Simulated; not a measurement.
# BaY2Si2: from a guess to a relaxed structure, part 2 of 2

Aim: relax a trial structure of BaY2Si2 and see where it ends.

DFT PBE, scalar-relativistic, plane waves, PAW. The steps go on from the part before.

## Step 4: Final relaxation

The end of the coarse run is made exact in the group found at a tolerance of 0.06 Å and reduced to its primitive cell.

The input, input.yaml:

```yaml
crystal:
  lattice:
    - [5.7937540262, 0.0, 0.0]
    - [-2.8968770131, 5.01753817, 0.0]
    - [0.0, 0.0, 5.7246742391]
  atoms:
    - { symbol: Ba, position: [0.0, 0.0, 0.5] }
    - { symbol: "Y", position: [0.3333333333, 0.6666666667, 0.0] }
    - { symbol: "Y", position: [0.6666666667, 0.3333333333, 0.0] }
    - { symbol: Si, position: [0.3333333333, 0.6666666667, 0.5] }
    - { symbol: Si, position: [0.6666666667, 0.3333333333, 0.5] }
basis:
  ecutwfc: 420
kpoints:
  mp_grid: { grid: [6, 6, 8] }
hamiltonian:
  xc: pbe
scf:
  occupations: { method: gaussian, width: 0.1 }
output:
  forces: true
  stress: true
  eigenvalues: true
  write_density: true
  write_potential: true
  elf: true
  volumetric_format: npy
relax:
  adjacent_minimum: "off"
  f_tol: 0.01
  max_steps: 80
  cell: { stress_tol: 0.05 }
```

The run is started by

```console
> dft run input.yaml --threads 1 --pin off --max-ram 2560MiB --backend cpu --events-out ev --progress --plain --runs-dir out
```

Log:

```text
Warning: RAYON_NUM_THREADS=1 ignored (pool sized by the plan → 1); use --threads N
Engine: dft, x86_64-unknown-linux-gnu
Pseudopotentials: kind: paw
Pseudopotential: Ba, paw, valence charge 10, recommended cutoff 420 eV (normal), Ba.paw
Pseudopotential: Y, paw, valence charge 11, recommended cutoff 420 eV (normal), Y.paw
Pseudopotential: Si, paw, valence charge 4, recommended cutoff 420 eV (normal), Si.paw
Functional definition: PBE
  parameter kappa = 0.804
  parameter beta = 0.06672455060314922
  exchange = pbe_x(kappa = kappa, mu = beta*pi^2/3)
  correlation = pbe_c(beta = beta)
Crystal: 5 atoms, lattice volume = 166.418 Å³
Basis set: ecut = 420 eV, 3307 PW (Γ), exchange–correlation on 80×80×80 points (8 copies of the dense FFT grid, shifted against one another)
Bands: 25, of which v1, the nominal top of the filled ones, is band 20 counted from 1 (19 counted from 0)
Symmetry: 24 space group operations
Space group: P6/mmm (ITA 191), of the structure as read, at distance tolerance 5.5e-5 Å
k-points: 35 of 288
Non-local potential: Ba, projectors of the file, l = 0: 3, l = 1: 2, l = 2: 2, l = 3: 2
Non-local potential: Y, projectors of the file, l = 0: 3, l = 1: 2, l = 2: 2, l = 3: 1
Non-local potential: Si, projectors of the file, l = 0: 2, l = 1: 2, l = 2: 2
PAW form: soft (Blöchl's): semilocal exchange-correlation on the pseudo side does not see the compensation charge
PAW one-centre angular grid: Ba, 194 points (default); XC on 64 Gauss nodes
PAW one-centre angular grid: Y, 590 points (default); XC on 64 Gauss nodes
PAW one-centre angular grid: Si, 110 points (default); XC on 64 Gauss nodes
Initial density: superposition of atomic densities (neutral atoms: chi_scale 0, normalization atom), corrected by the library's trained network
Initial wavefunctions: pseudopotential atomic-orbital guess
Functional: x = pbe(κ = 0.804, μ = 0.2195149727645171), c = pbe(β = 0.06672455060314922)
SCF iter   1: F=—  HF=-14916.906269 eV  |F-HF|=—  |Δ(HF+E_count)|=         —  Δρ=2.58e-3  dr2=2.51e-2  ethr=1.77e-3  ⟨swp⟩=6.5  Hψ=4284  notcnv=0
preconditioner: auto → Kerker (q_TF=auto, 2.151 Å⁻¹)  [metal: Δε(μ)=0.016 eV  Ē_g=6.289 eV  σ=0.100 eV  W_gap=0.09  n_scr=20 (ndim 8)  ℏωp=13.5 eV  f_vac=0.000  D(μ)=5.78/eV (n_scr^D=46)]
SCF iter   2: F=—  HF=-14916.903408 eV  |F-HF|=—  |Δ(HF+E_count)|=   2.86e-3  Δρ=1.34e-3  dr2=6.88e-3  ethr=6.27e-5  ⟨swp⟩=1.9  Hψ=1353  notcnv=0
SCF iter   3: F=—  HF=-14916.902141 eV  |F-HF|=—  |Δ(HF+E_count)|=   1.27e-3  Δρ=4.19e-4  dr2=1.14e-3  ethr=1.72e-5  ⟨swp⟩=2.0  Hψ=1135  notcnv=0
SCF iter   4: F=—  HF=-14916.901948 eV  |F-HF|=—  |Δ(HF+E_count)|=   1.93e-4  Δρ=2.52e-4  dr2=3.70e-4  ethr=2.85e-6  ⟨swp⟩=2.0  Hψ=1278  notcnv=0
SCF iter   5: F=—  HF=-14916.901903 eV  |F-HF|=—  |Δ(HF+E_count)|=   4.51e-5  Δρ=9.33e-5  dr2=2.58e-5  ethr=9.24e-7  ⟨swp⟩=2.0  Hψ=1117  notcnv=0
SCF iter   6: F=—  HF=-14916.901901 eV  |F-HF|=—  |Δ(HF+E_count)|=   1.44e-6  Δρ=1.50e-5  dr2=7.89e-7  ethr=6.46e-8  ⟨swp⟩=2.0  Hψ=1424  notcnv=0
SCF iter   7: F=-14916.901901 eV  HF=-14916.901901 eV  |F-HF|=2.83e-9  |Δ(HF+E_count)|=   7.67e-8  Δρ=3.83e-6  dr2=4.57e-8  ethr=2.50e-10  ⟨swp⟩=10.4  Hψ=7000  notcnv=0
SCF 1 converged in 7 iterations: F = -14916.901901 eV  dr2 = 4.57e-8
  Residual-converged pass: ⟨swp⟩=1.0  Hψ=1016  notcnv=0  max |occ|·‖R‖ = 7.0e-9 eV (tolerance 1.0e-8 eV)  dr2=4.57e-8  dr2_onsite=4.16e-10  max |Δocc| = 3.8e-11
relax step   1: F+E_penalty+E_count = -14916.90190132 eV  Δ(F+E_penalty+E_count) = +0.000e0 eV  max|allowed force component| = 5.181e-16 eV/Å  Δτ_max = 0.0000 Å  P = +0.180 GPa  Ω = 166.418 Å³  (7 SCF iters, dr2 threshold 1.00e-7 eV, accepted)
Crystal: 5 atoms, lattice volume = 167.428 Å³
Initial density: handed on by an earlier stage of this run
Initial wavefunctions: those handed on with the density
iter 1 solved again at ethr=6.76e-7 eV; its pass at ethr=3.10e-3 eV (dr2=2.70e-4 eV) is discarded
SCF iter   1: F=—  HF=-14916.903164 eV  |F-HF|=—  |Δ(HF+E_count)|=         —  Δρ=2.39e-4  dr2=2.85e-4  ethr=6.76e-7  ⟨swp⟩=2.3  Hψ=4996  notcnv=0
preconditioner: auto → Kerker (q_TF=auto, 2.149 Å⁻¹)  [metal: Δε(μ)=0.008 eV  Ē_g=6.269 eV  σ=0.100 eV  W_gap=0.05  n_scr=20 (ndim 8)  ℏωp=13.5 eV  f_vac=0.000  D(μ)=5.82/eV (n_scr^D=46)]
SCF iter   2: F=—  HF=-14916.903126 eV  |F-HF|=—  |Δ(HF+E_count)|=   3.76e-5  Δρ=1.07e-4  dr2=2.76e-5  ethr=6.76e-7  ⟨swp⟩=1.8  Hψ=954  notcnv=0
SCF iter   3: F=—  HF=-14916.903122 eV  |F-HF|=—  |Δ(HF+E_count)|=   4.28e-6  Δρ=3.61e-5  dr2=2.44e-6  ethr=6.89e-8  ⟨swp⟩=1.9  Hψ=1107  notcnv=0
SCF iter   4: F=—  HF=-14916.903122 eV  |F-HF|=—  |Δ(HF+E_count)|=   6.65e-8  Δρ=7.36e-6  dr2=3.20e-7  ethr=6.11e-9  ⟨swp⟩=2.0  Hψ=1438  notcnv=0
SCF iter   5: F=-14916.903122 eV  HF=-14916.903122 eV  |F-HF|=3.53e-9  |Δ(HF+E_count)|=   1.06e-8  Δρ=1.48e-6  dr2=8.11e-9  ethr=5.12e-10  ⟨swp⟩=8.8  Hψ=5832  notcnv=0
SCF 2 converged in 5 iterations: F = -14916.903122 eV  dr2 = 8.11e-9
relax step   2: F+E_penalty+E_count = -14916.90312195 eV  Δ(F+E_penalty+E_count) = -1.221e-3 eV  max|allowed force component| = 7.420e-16 eV/Å  Δτ_max = 0.0000 Å  P = +0.045 GPa  Ω = 167.428 Å³  energy of the carried Pulay correction = -4.184e-5 eV  (5 SCF iters, dr2 threshold 2.05e-7 eV, accepted)
Crystal: 5 atoms, lattice volume = 167.824 Å³
iter 1 solved again at ethr=2.94e-7 eV; its pass at ethr=3.10e-3 eV (dr2=1.18e-4 eV) is discarded
SCF iter   1: F=—  HF=-14916.903292 eV  |F-HF|=—  |Δ(HF+E_count)|=         —  Δρ=1.61e-4  dr2=1.32e-4  ethr=2.94e-7  ⟨swp⟩=2.3  Hψ=5009  notcnv=0
preconditioner: auto → Kerker (q_TF=auto, 2.148 Å⁻¹)  [metal: Δε(μ)=0.005 eV  Ē_g=6.265 eV  σ=0.100 eV  W_gap=0.03  n_scr=20 (ndim 8)  ℏωp=13.4 eV  f_vac=0.000  D(μ)=5.81/eV (n_scr^D=46)]
SCF iter   2: F=—  HF=-14916.903273 eV  |F-HF|=—  |Δ(HF+E_count)|=   1.88e-5  Δρ=7.42e-5  dr2=1.61e-5  ethr=2.94e-7  ⟨swp⟩=1.7  Hψ=945  notcnv=0
SCF iter   3: F=—  HF=-14916.903270 eV  |F-HF|=—  |Δ(HF+E_count)|=   2.59e-6  Δρ=2.34e-5  dr2=1.43e-6  ethr=4.03e-8  ⟨swp⟩=2.0  Hψ=1130  notcnv=0
SCF iter   4: F=—  HF=-14916.903270 eV  |F-HF|=—  |Δ(HF+E_count)|=   1.42e-7  Δρ=5.08e-6  dr2=9.12e-8  ethr=3.56e-9  ⟨swp⟩=2.0  Hψ=1347  notcnv=0
SCF iter   5: F=-14916.903270 eV  HF=-14916.903270 eV  |F-HF|=2.36e-9  |Δ(HF+E_count)|=   7.54e-9  Δρ=1.10e-6  dr2=5.00e-9  ethr=5.30e-11  ⟨swp⟩=8.2  Hψ=5637  notcnv=0
SCF 3 converged in 5 iterations: F = -14916.903270 eV  dr2 = 5.00e-9
relax step   3: F+E_penalty+E_count = -14916.90327036 eV  Δ(F+E_penalty+E_count) = -1.484e-4 eV  max|allowed force component| = 2.979e-16 eV/Å  Δτ_max = 0.0000 Å  P = +0.014 GPa  Ω = 167.824 Å³  energy of the carried Pulay correction = -5.852e-5 eV  (5 SCF iters, dr2 threshold 2.12e-8 eV, accepted)
Initial wavefunctions: pseudopotential atomic-orbital guess (no wavefunctions were taken with the density)
iter 1 solved again at ethr=7.91e-7 eV; its pass at ethr=3.10e-3 eV (dr2=3.16e-4 eV) is discarded
SCF iter   1: F=—  HF=-14916.903336 eV  |F-HF|=—  |Δ(HF+E_count)|=         —  Δρ=5.84e-6  dr2=6.72e-9  ethr=7.91e-7  ⟨swp⟩=3.1  Hψ=6684  notcnv=0
eigensolver tolerance schedule: the retry pair's looser diagonalisation over-reported the residual by 47050.33 of it (diagonalisation noise at an unbounded share of the residual, at the tolerance the schedule requests for it); recorded, not acted on — ethr = c·dr2/N_el stays at c = 1.0e-1
preconditioner: auto → Kerker (q_TF=auto, 2.148 Å⁻¹)  [metal: Δε(μ)=0.006 eV  Ē_g=6.264 eV  σ=0.100 eV  W_gap=0.03  n_scr=20 (ndim 8)  ℏωp=13.4 eV  f_vac=0.000  D(μ)=5.81/eV (n_scr^D=46)]
SCF iter   2: F=—  HF=-14916.903335 eV  |F-HF|=—  |Δ(HF+E_count)|=   5.39e-7  Δρ=3.18e-6  dr2=3.84e-9  ethr=1.68e-11  ⟨swp⟩=3.8  Hψ=2408  notcnv=0
SCF iter   3: F=—  HF=-14916.903335 eV  |F-HF|=—  |Δ(HF+E_count)|=   8.21e-8  Δρ=9.71e-7  dr2=5.34e-10  ethr=9.61e-12  ⟨swp⟩=2.0  Hψ=1151  notcnv=0
SCF iter   4: F=—  HF=-14916.903335 eV  |F-HF|=—  |Δ(HF+E_count)|=   6.75e-9  Δρ=2.21e-7  dr2=1.27e-10  ethr=1.33e-12  ⟨swp⟩=2.0  Hψ=1120  notcnv=0
SCF iter   5: F=-14916.903335 eV  HF=-14916.903335 eV  |F-HF|=1.09e-11  |Δ(HF+E_count)|=  1.04e-10  Δρ=6.83e-8  dr2=1.27e-11  ethr=1.00e-12  ⟨swp⟩=6.0  Hψ=4253  notcnv=0
SCF 4 converged in 5 iterations: F = -14916.903335 eV  dr2 = 1.27e-11
relax step   4: F+E_penalty+E_count = -14916.90333514 eV  Δ(F+E_penalty+E_count) = -6.479e-5 eV  max|allowed force component| = 4.478e-16 eV/Å  Δτ_max = 0.0000 Å  P = +0.014 GPa  Ω = 167.824 Å³  stress off target by 3.36e-2 GPa  SCF on the basis re-selected at this cell (its energy is not comparable with the rows above)  (5 SCF iters)
basis re-selected at this cell: Δ(F+E_penalty+E_count) = -6.479e-5 eV, ΔP = +0.000 GPa vs the last step (what re-selecting the basis moved, of the pressure what is left beyond the Pulay correction that the steps carried, after the strain that the cell walked since its last selection, with what the two solves' SCF thresholds leave and, on support functions, any second-order correction that the steps lacked; it is no measure of the basis error at this ecutwfc). This SCF's stress stands 3.36e-2 GPa from its target on what of the cell is left free (relax.cell.stress_tol is 5.00e-2 GPa) and its largest allowed force component is 4.48e-16 eV/Å (relax.f_tol is 1.00e-2 eV/Å): within both
SCF converged after 5 iterations
Free energy (F): -14916.903335 eV
Harris-Foulkes:  -14916.903335 eV  (|F-HF|=1.09e-11)
Internal energy: -14916.874309 eV  (E = F + TS)
E sigma→0 (E₀):  -14916.888822 eV
Entropy (-TS):   -0.029026 eV (-5.805 meV/atom)
Fermi energy:    7.150155 eV
--- Per-component energies (eV) ---
  E_band       = -338.956899
  E_kinetic    = 852.131574
  E_local      = -1857.126451  (includes V_loc(G=0)·N_el)
  E_nonlocal   = 210.240104
  E_hartree    = 611.983652
  E_xc         = -621.328827
  E_vxc        = -622.015987  (∫ρ·V_xc dr)
  E_paw        = -11900.952921  (= ΣΔE_a)
  E_vpaw       = -146.153461  (= ΣTr[D̂ρ^β])
  E_aug_tail   = 0.000018  (compensation charges beyond the density's cutoff)
  E_ewald      = -2211.821459
  E_smearing   = -0.029026  (= −TS)
  E_closure    = 0.000000  (closes the sum)
  Σ components = -14916.903335   (vs F -14916.903335, Δ=0.00e0)
--- Forces (eV/Å), atoms counted from 1 ---
  atom   1  Ba     0.00000000     0.00000000     0.00000000
  atom   2  Y     -0.00000000     0.00000000     0.00000000
  atom   3  Y      0.00000000    -0.00000000    -0.00000000
  atom   4  Si    -0.00000000     0.00000000     0.00000000
  atom   5  Si     0.00000000    -0.00000000    -0.00000000
  max |Σ_I F_I| component: 2.78e-17 eV/Å
--- Stress (GPa, compression-positive) ---
        0.004155      -0.000000       0.000000
       -0.000000       0.004155      -0.000000
        0.000000      -0.000000       0.033576
  P = ⅓ Tr σ = 0.0140 GPa (0.140 kbar)
--- Band table (eV; the first three rows and the last of 35) ---
  k-point 0: bands = ["-35.7564", "-35.6854", "-20.7166", "-15.9777", "-15.9777", "-15.6762", "-15.6277", "-15.6277", "-15.5838", "-6.0108", "-6.0108", "-5.9372", "-1.0891", "1.3859", "4.7757", "4.7757", "5.0034", "5.7853", "7.5606", "7.5606", "7.6677", "7.6677", "8.2050", "8.6393", "8.6393"]
  k-point 1: bands = ["-35.7563", "-35.6854", "-20.7166", "-15.9776", "-15.9776", "-15.6771", "-15.6277", "-15.6277", "-15.5846", "-6.0107", "-6.0107", "-5.9414", "-1.0330", "1.4524", "4.7212", "4.7212", "4.7867", "5.8122", "7.5351", "7.5351", "7.7490", "7.7844", "7.7844", "8.4312", "8.4312"]
  k-point 2: bands = ["-35.7563", "-35.6854", "-20.7165", "-15.9775", "-15.9775", "-15.6794", "-15.6276", "-15.6276", "-15.5865", "-6.0103", "-6.0103", "-5.9514", "-0.8878", "1.6277", "4.2814", "4.6029", "4.6029", "5.9361", "6.9261", "7.4726", "7.4726", "8.0212", "8.0212", "8.1495", "8.1495"]
  k-point 34: bands = ["-35.7209", "-35.7209", "-20.7146", "-16.0203", "-15.8045", "-15.8045", "-15.6364", "-15.6364", "-15.5827", "-6.0801", "-6.0801", "-5.9540", "0.5768", "0.5768", "4.1227", "4.5183", "4.5183", "6.7132", "6.7132", "6.7797", "7.3166", "7.3166", "8.2090", "8.7521", "8.7521"]
--- Relaxed structure (3 steps of the walk, 3 accepted, 1 SCFs on fresh bases) ---
  F+E_penalty+E_count = -14916.90333514 eV   max|allowed force component| = 4.478e-16 eV/Å   (the final SCF, on the basis selected at the relaxed cell)
  cell:  # Å, volume = 167.8244 Å³
    - [5.821413711695201, 1.622893498360437e-33, -8.114467491802184e-34]
    - [-2.9107068558476006, 5.041492160267104, 3.4000533051105386e-19]
    - [-8.017717494412094e-34, 3.879232585368849e-19, 5.718308956660086]
  atoms:
    - { symbol: Ba, position: [-1.8055593228630336e-34, -3.6111186457260672e-34, 0.5] }
    - { symbol: Y, position: [0.3333333333333333, 0.6666666666666666, 4.333342374871281e-34] }
    - { symbol: Y, position: [0.6666666666666666, 0.3333333333333333, -4.2129717533470784e-34] }
    - { symbol: Si, position: [0.3333333333333333, 0.6666666666666666, 0.5] }
    - { symbol: Si, position: [0.6666666666666666, 0.3333333333333333, 0.5] }
```

Run time: 53 s. Hardware: 1 thread of Intel Xeon Platinum 8259CL at 2.50GHz (Skylake/Cascade Lake), shared host; peak memory 0.57 GiB.

The steps of the relaxation:

| step | E - E(step 1) (eV/cell) | largest force component (eV/Å) | pressure (GPa) | volume (Å³) |
| --- | --- | --- | --- | --- |
| 1 | 0.0000 | 0.0000 | 0.18 | 166.42 |
| 2 | -0.0012 | 0.0000 | 0.04 | 167.43 |
| 3 | -0.0014 | 0.0000 | 0.01 | 167.82 |
| 4 | -0.0014 | 0.0000 | 0.01 | 167.82 |

Step 1 is the start. Step 4 repeats the geometry before it on a plane-wave basis chosen anew for that cell, so its energy need not be comparable with the rows above.

|  | before | after | change |
| --- | --- | --- | --- |
| a (Å) | 5.794 | 5.821 | +0.5 % |
| b (Å) | 5.794 | 5.821 | +0.5 % |
| c (Å) | 5.725 | 5.718 | -0.1 % |
| volume (Å³/atom) | 33.28 | 33.56 | +0.8 % |
| shortest distance (Å) | 2.862 | 2.859 | -0.1 % |
| space group (0.01 Å) | P6/mmm | P6/mmm | same |

Forces and stress were held to the start's 24 operations: a distortion of lower symmetry was not tested.

Density in a lattice plane of the grid's cell (edges 5.82 and 5.82 Å, at 0.500 of the third edge), which holds Ba and Si.

Ten even steps from '0' (0.07 e/Å³) to '9' (1.38 e/Å³):
```
479620000000000000137974
996310000011000000148998
752100001111110000136898
210000112222110000123444
000001111112210000011111
000011100011110000000000
000112100012100000000000
000121100121000000000000
000112111110000001111000
000111211100000111211100
000011110000001111121100
000000000000012100112100
000000000000121000121100
000000000001111000111000
011111000001221111110000
244432100001122221100001
789863100001111110000125
989984100000011000001369
447973100000000000002697
138952000000000000025983
```
Columns run along the first of these edges and rows up along the second, over one cell in 24 and 20 even steps from the bottom left corner. Atoms in the plane (fractional): Ba at (1.00, 1.00), Si at (0.33, 0.67), Si at (0.67, 0.33).

ELF in the same plane.

Ten even steps from '0' (0.03) to '9' (0.87):
```
048973012445543201389830
799730135677764201599976
996312467888875211589999
741125787777876301378999
211367765556876200134543
013687646556875200001100
125787556557864211111111
246886544578743334455433
346887666786534567777654
346788888764346788888764
345677776543568766678864
233455443334787544568864
111111111246875565578752
000110000257865564678631
234543100267865556776311
799987310367877778752114
999998511257888876421369
767999510246777653103799
003898310234554421037984
005996201233333210269950
```
Columns run along the first of these edges and rows up along the second, over one cell in 24 and 20 even steps from the bottom left corner. Atoms in the plane (fractional): Ba at (1.00, 1.00), Si at (0.33, 0.67), Si at (0.67, 0.33).

Both are smooth fields of the valence electrons: close to the nuclei they are not physical.

Maxima of ELF outside the ion cores: 0.90 in the shell around Si, 0.9 Å from Si; 0.56 between the atoms, 2.3 Å from Y.

## Step 5: Summary of results

What follows sums up all 2 parts. Changes of volume or cell count from the first structure of part 1.

| quantity | value |
| --- | --- |
| symmetry at the end (tolerance 0.05 Å) | space group P6/mmm (No. 191) |
| conventional cell | a = 5.821 Å, b = 5.821 Å, c = 5.718 Å, α = 90.00°, β = 90.00°, γ = 120.00° |
| volume | 33.56 Å³/atom |
| energy over the elements | +0.32 eV/atom |
| gap on the mesh | none (metal) |

What this shows: The symmetry goes from space group P6mm (No. 183) to space group P6/mmm (No. 191), and the volume per atom grows by 33.6 % from the first guess. The formation energy is positive, so the separate elements lie lower. No finished test with a distortion of lower symmetry is shown, so the end may be a saddle point.
